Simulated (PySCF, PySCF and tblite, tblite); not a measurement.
# C₅H₈BNO: a scan of pyramidal angle, part 2 of 4

PySCF and tblite. Atoms count from 0.

## 9. Shieldings, coordinate held at 24.2: PBE0/pcSseg-1

Job settings and geometry (Å):

```
{"job": {"kind": "nmr", "xc": "PBE0", "basis": "pcSseg-1", "every": 1, "pop": false}, "charge": 0, "multiplicity": 1}
C      2.804061     0.751747     0.158746
C      2.024324    -0.047557    -0.286327
B      0.950092    -1.022928    -0.822785
O     -0.498076    -0.481900    -0.162968
C     -0.704970    -0.711956     1.217543
C     -0.897250     0.796573    -0.617668
C     -2.296419     1.064663    -0.357049
N     -3.398057     1.274699    -0.140189
H      3.514410     1.431256     0.535855
H      0.753167    -0.938502    -1.992171
H      1.036102    -2.130099    -0.408013
H     -1.758633    -0.563488     1.466656
H     -0.421060    -1.743683     1.410287
H     -0.082865    -0.048992     1.829232
H     -0.285157     1.588751    -0.153609
H     -0.721399     0.809747    -1.698789
```

What it wrote:

```text
coarse grid: 13624 points
cycle   1  E = -349.4422541476  dE =  1.032e+00  |g| = 5.973e-01  |ddm| = 3.541e+00
cycle   2  E = -349.2700132108  dE =  1.722e-01  |g| = 1.076e+00  |ddm| = 1.435e+00
cycle   3  E = -349.5235783645  dE = -2.536e-01  |g| = 2.028e-01  |ddm| = 8.928e-01
cycle   4  E = -349.5322029860  dE = -8.625e-03  |g| = 5.301e-02  |ddm| = 1.798e-01
cycle   5  E = -349.5326157785  dE = -4.128e-04  |g| = 2.886e-02  |ddm| = 5.326e-02
cycle   6  E = -349.5327821598  dE = -1.664e-04  |g| = 7.965e-03  |ddm| = 2.290e-02
cycle   7  E = -349.5327974354  dE = -1.528e-05  |g| = 2.777e-03  |ddm| = 7.173e-03
cycle   8  E = -349.5327990673  dE = -1.632e-06  |g| = 5.060e-04  |ddm| = 2.066e-03
final grid: 132424 points
cycle   9  E = -349.5920044653  dE = -3.668e-05  |g| = 1.278e-02  |ddm| = 3.334e-02
cycle  10  E = -349.5919758866  dE =  2.858e-05  |g| = 1.847e-02  |ddm| = 1.734e-02
cycle  11  E = -349.5920339378  dE = -5.805e-05  |g| = 1.806e-03  |ddm| = 1.011e-02
cycle  12  E = -349.5920346613  dE = -7.235e-07  |g| = 5.238e-04  |ddm| = 1.660e-03
cycle  13  E = -349.5920347112  dE = -4.992e-08  |g| = 2.226e-04  |ddm| = 4.699e-04
cycle  14  E = -349.5920347211  dE = -9.882e-09  |g| = 4.600e-05  |ddm| = 1.599e-04
cycle  15  E = -349.5920347215  dE = -4.682e-10  |g| = 1.695e-05  |ddm| = 4.427e-05
converged SCF energy = -349.5920347215

GIAO shielding tensors (ppm)
atom      isotropic    diamagn.    paramagn.     s11        s22        s33       span
  0 C       85.263     261.511    -176.248     12.783     24.193    218.814    206.032
  1 C       90.820     259.493    -168.673    -13.642     -7.127    293.229    306.871
  2 B       98.412     190.031     -91.618     64.881     84.644    145.712     80.832
  3 O      317.401     401.775     -84.374    271.716    321.626    358.859     87.143
  4 C      125.545     248.184    -122.639     90.658    102.115    183.862     93.204
  5 C      126.342     246.244    -119.902     95.921    107.576    175.530     79.608
  6 C       68.879     260.691    -191.812    -45.667    -42.418    294.720    340.387
  7 N      -56.428     338.691    -395.119   -244.378   -199.042    274.136    518.513
  8 H       29.426      33.586      -4.160     25.083     25.266     37.927     12.844
  9 H       28.239      29.894      -1.655     24.579     27.741     32.398      7.820
 10 H       28.179      30.135      -1.956     24.701     27.603     32.234      7.534
 11 H       27.589      30.423      -2.834     23.082     26.832     32.853      9.771
 12 H       27.794      29.817      -2.023     23.894     25.496     33.991     10.097
 13 H       27.880      31.106      -3.226     23.959     26.733     32.947      8.988
 14 H       27.020      29.742      -2.722     21.717     29.007     30.336      8.620
 15 H       27.101      27.794      -0.693     21.804     27.456     32.043     10.239
```

Run time: 35 s. Hardware: 1 thread of Arm Neoverse N1, shared host; peak memory 0.81 GiB.

Key values: HOMO -7.39 eV, LUMO -0.90 eV; dipole 2.15 D.

## 10. Shieldings, coordinate held at -32.2: PBE0/pcSseg-1

Job settings and geometry (Å):

```
{"job": {"kind": "nmr", "xc": "PBE0", "basis": "pcSseg-1", "every": 1, "pop": false}, "charge": 0, "multiplicity": 1}
C      2.829515     0.775252    -1.111765
C      1.964422    -0.004411    -0.812449
B      0.828462    -0.978728    -0.433809
O     -0.071129    -0.103575     0.734726
C     -1.109798    -0.891765     1.289802
C     -0.543369     1.109744     0.169890
C     -1.606209     0.944090    -0.803204
N     -2.475007     0.833553    -1.536296
H      3.606757     1.434125    -1.375666
H      0.054698    -1.191526    -1.314555
H      1.187783    -1.931116     0.173700
H     -1.808500    -1.238970     0.523601
H     -0.635463    -1.752393     1.756628
H     -1.648598    -0.313251     2.045999
H     -0.907831     1.769940     0.972066
H      0.326503     1.563084    -0.324394
```

What it wrote:

```text
coarse grid: 13624 points
cycle   1  E = -349.4393228826  dE =  1.027e+00  |g| = 5.953e-01  |ddm| = 3.523e+00
cycle   2  E = -349.2694824490  dE =  1.698e-01  |g| = 1.068e+00  |ddm| = 1.413e+00
cycle   3  E = -349.5202338722  dE = -2.508e-01  |g| = 2.035e-01  |ddm| = 8.613e-01
cycle   4  E = -349.5288694749  dE = -8.636e-03  |g| = 5.615e-02  |ddm| = 1.832e-01
cycle   5  E = -349.5293278586  dE = -4.584e-04  |g| = 3.179e-02  |ddm| = 5.690e-02
cycle   6  E = -349.5295420461  dE = -2.142e-04  |g| = 7.889e-03  |ddm| = 2.547e-02
cycle   7  E = -349.5295568883  dE = -1.484e-05  |g| = 2.937e-03  |ddm| = 7.107e-03
cycle   8  E = -349.5295586428  dE = -1.755e-06  |g| = 5.355e-04  |ddm| = 2.058e-03
final grid: 132424 points
cycle   9  E = -349.5885377189  dE = -3.682e-05  |g| = 1.315e-02  |ddm| = 3.540e-02
cycle  10  E = -349.5885041191  dE =  3.360e-05  |g| = 1.951e-02  |ddm| = 1.885e-02
cycle  11  E = -349.5885691511  dE = -6.503e-05  |g| = 1.829e-03  |ddm| = 1.136e-02
cycle  12  E = -349.5885699072  dE = -7.561e-07  |g| = 5.005e-04  |ddm| = 1.833e-03
cycle  13  E = -349.5885699488  dE = -4.156e-08  |g| = 2.492e-04  |ddm| = 4.526e-04
cycle  14  E = -349.5885699613  dE = -1.254e-08  |g| = 4.216e-05  |ddm| = 1.649e-04
cycle  15  E = -349.5885699617  dE = -3.838e-10  |g| = 1.630e-05  |ddm| = 4.179e-05
converged SCF energy = -349.5885699617

GIAO shielding tensors (ppm)
atom      isotropic    diamagn.    paramagn.     s11        s22        s33       span
  0 C       84.889     261.706    -176.817     13.201     24.649    216.817    203.616
  1 C       87.726     258.747    -171.021    -16.856    -13.567    293.602    310.458
  2 B       98.353     191.990     -93.636     71.158     78.126    145.776     74.617
  3 O      312.060     398.056     -85.997    280.391    320.519    335.269     54.879
  4 C      123.432     246.342    -122.910     90.398     96.334    183.563     93.165
  5 C      126.188     245.496    -119.308     99.784    104.867    173.914     74.131
  6 C       70.248     262.700    -192.451    -43.081    -39.091    292.916    335.997
  7 N      -58.349     338.740    -397.089   -251.834   -202.854    279.642    531.476
  8 H       29.353      33.677      -4.324     24.957     25.189     37.912     12.955
  9 H       28.047      31.686      -3.639     25.152     27.315     31.673      6.522
 10 H       28.224      30.566      -2.343     24.718     28.084     31.869      7.151
 11 H       27.629      29.935      -2.306     24.414     26.027     32.445      8.030
 12 H       27.650      28.924      -1.274     23.469     25.712     33.769     10.300
 13 H       28.373      28.538      -0.165     24.719     25.157     35.244     10.525
 14 H       27.675      27.797      -0.122     22.944     26.858     33.223     10.279
 15 H       25.199      28.522      -3.323     20.064     25.671     29.863      9.799
```

Run time: 36 s. Hardware: 1 thread of Arm Neoverse N1, shared host; peak memory 0.81 GiB.

Key values: HOMO -7.34 eV, LUMO -0.76 eV; dipole 4.68 D.

## 11. Shieldings, coordinate held at -12.4: PBE0/pcSseg-1

Job settings and geometry (Å):

```
{"job": {"kind": "nmr", "xc": "PBE0", "basis": "pcSseg-1", "every": 1, "pop": false}, "charge": 0, "multiplicity": 1}
C      2.839524     0.831453    -0.992304
C      2.007860    -0.005010    -0.755692
B      0.934127    -1.073179    -0.459281
O     -0.221280    -0.224039     0.455473
C     -1.135394    -0.878455     1.306067
C     -0.592763     1.070631     0.035721
C     -1.766534     1.071638    -0.818445
N     -2.700574     1.047310    -1.475644
H      3.585635     1.544310    -1.201647
H      0.350518    -1.455931    -1.422447
H      1.282135    -1.915638     0.299947
H     -2.094179    -1.063108     0.808316
H     -0.684902    -1.830205     1.578804
H     -1.303792    -0.278217     2.207022
H     -0.782164     1.712394     0.910206
H      0.270251     1.453166    -0.528083
```

What it wrote:

```text
coarse grid: 13624 points
cycle   1  E = -349.4399098442  dE =  1.022e+00  |g| = 5.957e-01  |ddm| = 3.515e+00
cycle   2  E = -349.2678595939  dE =  1.721e-01  |g| = 1.075e+00  |ddm| = 1.384e+00
cycle   3  E = -349.5210478750  dE = -2.532e-01  |g| = 1.986e-01  |ddm| = 8.493e-01
cycle   4  E = -349.5292327459  dE = -8.185e-03  |g| = 5.684e-02  |ddm| = 1.752e-01
cycle   5  E = -349.5297155122  dE = -4.828e-04  |g| = 2.999e-02  |ddm| = 5.515e-02
cycle   6  E = -349.5298982209  dE = -1.827e-04  |g| = 8.098e-03  |ddm| = 2.458e-02
cycle   7  E = -349.5299139564  dE = -1.574e-05  |g| = 2.855e-03  |ddm| = 7.130e-03
cycle   8  E = -349.5299156825  dE = -1.726e-06  |g| = 5.062e-04  |ddm| = 2.047e-03
final grid: 132424 points
cycle   9  E = -349.5890134520  dE = -3.485e-05  |g| = 1.204e-02  |ddm| = 2.890e-02
cycle  10  E = -349.5889905621  dE =  2.289e-05  |g| = 1.704e-02  |ddm| = 1.664e-02
cycle  11  E = -349.5890398848  dE = -4.932e-05  |g| = 1.771e-03  |ddm| = 9.821e-03
cycle  12  E = -349.5890405866  dE = -7.018e-07  |g| = 4.809e-04  |ddm| = 1.718e-03
cycle  13  E = -349.5890406281  dE = -4.150e-08  |g| = 2.073e-04  |ddm| = 4.134e-04
cycle  14  E = -349.5890406366  dE = -8.548e-09  |g| = 4.120e-05  |ddm| = 1.382e-04
cycle  15  E = -349.5890406370  dE = -3.811e-10  |g| = 1.478e-05  |ddm| = 3.846e-05
converged SCF energy = -349.5890406370

GIAO shielding tensors (ppm)
atom      isotropic    diamagn.    paramagn.     s11        s22        s33       span
  0 C       83.120     261.372    -178.253     12.020     25.144    212.195    200.175
  1 C       87.365     258.716    -171.351    -17.196    -13.916    293.209    310.405
  2 B       97.735     190.576     -92.841     67.857     79.046    146.302     78.445
  3 O      321.658     402.491     -80.833    270.563    332.288    362.123     91.561
  4 C      124.289     245.278    -120.989     87.407     99.392    186.068     98.661
  5 C      129.413     245.297    -115.884    103.849    109.659    174.732     70.883
  6 C       69.339     262.268    -192.929    -44.288    -41.272    293.577    337.866
  7 N      -53.946     338.989    -392.935   -241.044   -203.116    282.324    523.369
  8 H       29.216      33.541      -4.326     24.954     25.167     37.525     12.571
  9 H       27.944      30.691      -2.747     24.597     27.466     31.769      7.172
 10 H       28.152      30.466      -2.314     24.544     27.922     31.989      7.446
 11 H       27.563      29.280      -1.717     23.810     25.814     33.064      9.254
 12 H       27.591      29.095      -1.504     23.266     26.030     33.477     10.211
 13 H       28.258      28.728      -0.470     24.618     25.054     35.102     10.484
 14 H       27.891      28.251      -0.361     23.413     27.061     33.197      9.784
 15 H       24.971      28.625      -3.654     18.905     25.512     30.496     11.592
```

It took 35 s on 1 thread of Arm Neoverse N1, shared host; peak memory 0.81 GiB.

Key values: HOMO -7.33 eV, LUMO -0.74 eV; dipole 4.58 D.

## 12. Shieldings, coordinate held at 12.6: PBE0/pcSseg-1

Job settings and geometry (Å):

```
{"job": {"kind": "nmr", "xc": "PBE0", "basis": "pcSseg-1", "every": 1, "pop": false}, "charge": 0, "multiplicity": 1}
C      3.013461     0.639020    -0.017973
C      2.132775    -0.094277    -0.380645
B      0.952828    -0.991460    -0.815709
O     -0.401853    -0.335494    -0.039571
C     -0.767746    -0.686142     1.277704
C     -0.901125     0.899865    -0.500692
C     -2.349943     0.957797    -0.470277
N     -3.490516     0.997970    -0.427336
H      3.803943     1.262912     0.289596
H      0.659470    -0.897445    -1.963671
H      0.985286    -2.097422    -0.391486
H     -1.855946    -0.763833     1.361653
H     -0.312573    -1.651380     1.484964
H     -0.397798     0.048635     2.002895
H     -0.501207     1.738932     0.094878
H     -0.556864     1.007809    -1.534708
```

What it wrote:

```text
coarse grid: 13624 points
cycle   1  E = -349.4400174787  dE =  1.021e+00  |g| = 6.004e-01  |ddm| = 3.528e+00
cycle   2  E = -349.2669641470  dE =  1.731e-01  |g| = 1.081e+00  |ddm| = 1.427e+00
cycle   3  E = -349.5219694711  dE = -2.550e-01  |g| = 2.035e-01  |ddm| = 8.753e-01
cycle   4  E = -349.5306614013  dE = -8.692e-03  |g| = 5.336e-02  |ddm| = 1.808e-01
cycle   5  E = -349.5310751774  dE = -4.138e-04  |g| = 2.883e-02  |ddm| = 5.220e-02
cycle   6  E = -349.5312391898  dE = -1.640e-04  |g| = 7.833e-03  |ddm| = 2.298e-02
cycle   7  E = -349.5312538295  dE = -1.464e-05  |g| = 2.821e-03  |ddm| = 7.038e-03
cycle   8  E = -349.5312555611  dE = -1.732e-06  |g| = 4.884e-04  |ddm| = 2.110e-03
final grid: 132424 points
cycle   9  E = -349.5893364332  dE = -3.725e-05  |g| = 1.210e-02  |ddm| = 3.091e-02
cycle  10  E = -349.5893130366  dE =  2.340e-05  |g| = 1.714e-02  |ddm| = 1.650e-02
cycle  11  E = -349.5893629254  dE = -4.989e-05  |g| = 1.770e-03  |ddm| = 9.466e-03
cycle  12  E = -349.5893636157  dE = -6.903e-07  |g| = 5.189e-04  |ddm| = 1.633e-03
cycle  13  E = -349.5893636657  dE = -5.003e-08  |g| = 2.090e-04  |ddm| = 4.439e-04
cycle  14  E = -349.5893636744  dE = -8.659e-09  |g| = 4.482e-05  |ddm| = 1.527e-04
cycle  15  E = -349.5893636748  dE = -4.565e-10  |g| = 1.533e-05  |ddm| = 4.217e-05
converged SCF energy = -349.5893636748

GIAO shielding tensors (ppm)
atom      isotropic    diamagn.    paramagn.     s11        s22        s33       span
  0 C       85.403     262.037    -176.634     16.184     24.458    215.565    199.381
  1 C       90.122     258.382    -168.260    -14.426    -10.184    294.976    309.402
  2 B       94.878     190.249     -95.371     56.847     82.333    145.455     88.608
  3 O      321.267     403.252     -81.985    268.615    326.204    368.982    100.367
  4 C      124.991     247.074    -122.083     87.804    102.254    184.916     97.112
  5 C      126.001     244.667    -118.666     95.369    106.538    176.098     80.729
  6 C       69.237     261.033    -191.796    -45.361    -41.698    294.772    340.133
  7 N      -56.791     338.509    -395.300   -243.646   -199.871    273.144    516.791
  8 H       29.389      33.778      -4.389     25.207     25.286     37.675     12.468
  9 H       28.068      30.055      -1.987     24.495     27.495     32.213      7.718
 10 H       28.093      30.279      -2.186     24.745     27.428     32.106      7.362
 11 H       27.469      30.092      -2.622     23.255     26.272     32.880      9.625
 12 H       27.626      29.791      -2.166     23.622     25.888     33.367      9.745
 13 H       28.078      30.434      -2.357     24.444     25.895     33.894      9.450
 14 H       27.260      28.930      -1.670     22.263     28.186     31.330      9.066
 15 H       26.901      27.809      -0.908     21.719     27.706     31.278      9.559
```

It took 35 s on 1 thread of Arm Neoverse N1, shared host; peak memory 0.81 GiB.

Key values: HOMO -7.29 eV, LUMO -0.89 eV; dipole 2.90 D.

## 13. Shieldings, coordinate held at 32.7: PBE0/pcSseg-1

Job settings and geometry (Å):

```
{"job": {"kind": "nmr", "xc": "PBE0", "basis": "pcSseg-1", "every": 1, "pop": false}, "charge": 0, "multiplicity": 1}
C      2.647027     0.817271     0.255469
C      1.924380    -0.012885    -0.228846
B      0.934795    -1.040181    -0.826328
O     -0.590190    -0.587971    -0.235047
C     -0.658854    -0.725861     1.176157
C     -0.893594     0.729359    -0.669785
C     -2.236160     1.132071    -0.308308
N     -3.293236     1.447940    -0.011998
H      3.308575     1.524954     0.667707
H      0.800305    -0.958702    -2.004211
H      1.065634    -2.144182    -0.415211
H     -1.655816    -0.452596     1.530128
H     -0.463771    -1.772293     1.399441
H      0.097784    -0.106694     1.668224
H     -0.168469     1.450249    -0.257525
H     -0.800139     0.727854    -1.761119
```

What it wrote:

```text
coarse grid: 13624 points
cycle   1  E = -349.4431360403  dE =  1.032e+00  |g| = 5.928e-01  |ddm| = 3.550e+00
cycle   2  E = -349.2723590588  dE =  1.708e-01  |g| = 1.069e+00  |ddm| = 1.437e+00
cycle   3  E = -349.5230821054  dE = -2.507e-01  |g| = 2.003e-01  |ddm| = 9.014e-01
cycle   4  E = -349.5314583275  dE = -8.376e-03  |g| = 5.331e-02  |ddm| = 1.771e-01
cycle   5  E = -349.5318871780  dE = -4.289e-04  |g| = 2.853e-02  |ddm| = 5.377e-02
cycle   6  E = -349.5320502575  dE = -1.631e-04  |g| = 8.130e-03  |ddm| = 2.295e-02
cycle   7  E = -349.5320663103  dE = -1.605e-05  |g| = 2.763e-03  |ddm| = 7.298e-03
cycle   8  E = -349.5320678987  dE = -1.588e-06  |g| = 5.331e-04  |ddm| = 2.049e-03
final grid: 132424 points
cycle   9  E = -349.5914449169  dE = -4.471e-05  |g| = 1.338e-02  |ddm| = 3.964e-02
cycle  10  E = -349.5914095222  dE =  3.539e-05  |g| = 1.993e-02  |ddm| = 1.896e-02
cycle  11  E = -349.5914773974  dE = -6.788e-05  |g| = 1.982e-03  |ddm| = 1.115e-02
cycle  12  E = -349.5914782338  dE = -8.364e-07  |g| = 7.255e-04  |ddm| = 1.894e-03
cycle  13  E = -349.5914783382  dE = -1.044e-07  |g| = 2.224e-04  |ddm| = 6.016e-04
cycle  14  E = -349.5914783482  dE = -1.004e-08  |g| = 4.606e-05  |ddm| = 1.741e-04
cycle  15  E = -349.5914783488  dE = -5.430e-10  |g| = 7.316e-06  |ddm| = 4.472e-05
converged SCF energy = -349.5914783488

GIAO shielding tensors (ppm)
atom      isotropic    diamagn.    paramagn.     s11        s22        s33       span
  0 C       83.755     260.961    -177.205      9.848     23.856    217.561    207.713
  1 C       90.071     260.204    -170.133    -13.549     -7.692    291.454    305.004
  2 B       98.267     189.709     -91.442     66.513     82.580    145.708     79.195
  3 O      315.001     399.918     -84.916    279.039    314.648    351.317     72.278
  4 C      124.755     249.216    -124.461     91.646    100.004    182.615     90.969
  5 C      125.825     247.655    -121.831     96.591    106.265    174.618     78.027
  6 C       68.428     260.442    -192.014    -46.180    -43.046    294.509    340.690
  7 N      -55.071     338.887    -393.958   -243.016   -198.404    276.208    519.224
  8 H       29.346      33.420      -4.074     24.991     25.213     37.834     12.844
  9 H       28.247      29.636      -1.388     24.553     27.755     32.434      7.881
 10 H       28.151      29.897      -1.746     24.606     27.607     32.240      7.634
 11 H       27.712      30.662      -2.950     23.205     27.016     32.915      9.709
 12 H       27.886      29.830      -1.944     24.135     25.204     34.320     10.185
 13 H       27.562      31.495      -3.932     23.259     27.688     31.740      8.481
 14 H       26.697      30.268      -3.571     21.087     28.687     30.318      9.231
 15 H       27.230      27.824      -0.593     21.909     27.292     32.489     10.580
```

It took 35 s on 1 thread of Arm Neoverse N1, shared host; peak memory 0.81 GiB.

This run: HOMO -7.50 eV, LUMO -0.88 eV; dipole 1.74 D.

(Part 2 of 4 ends here.)
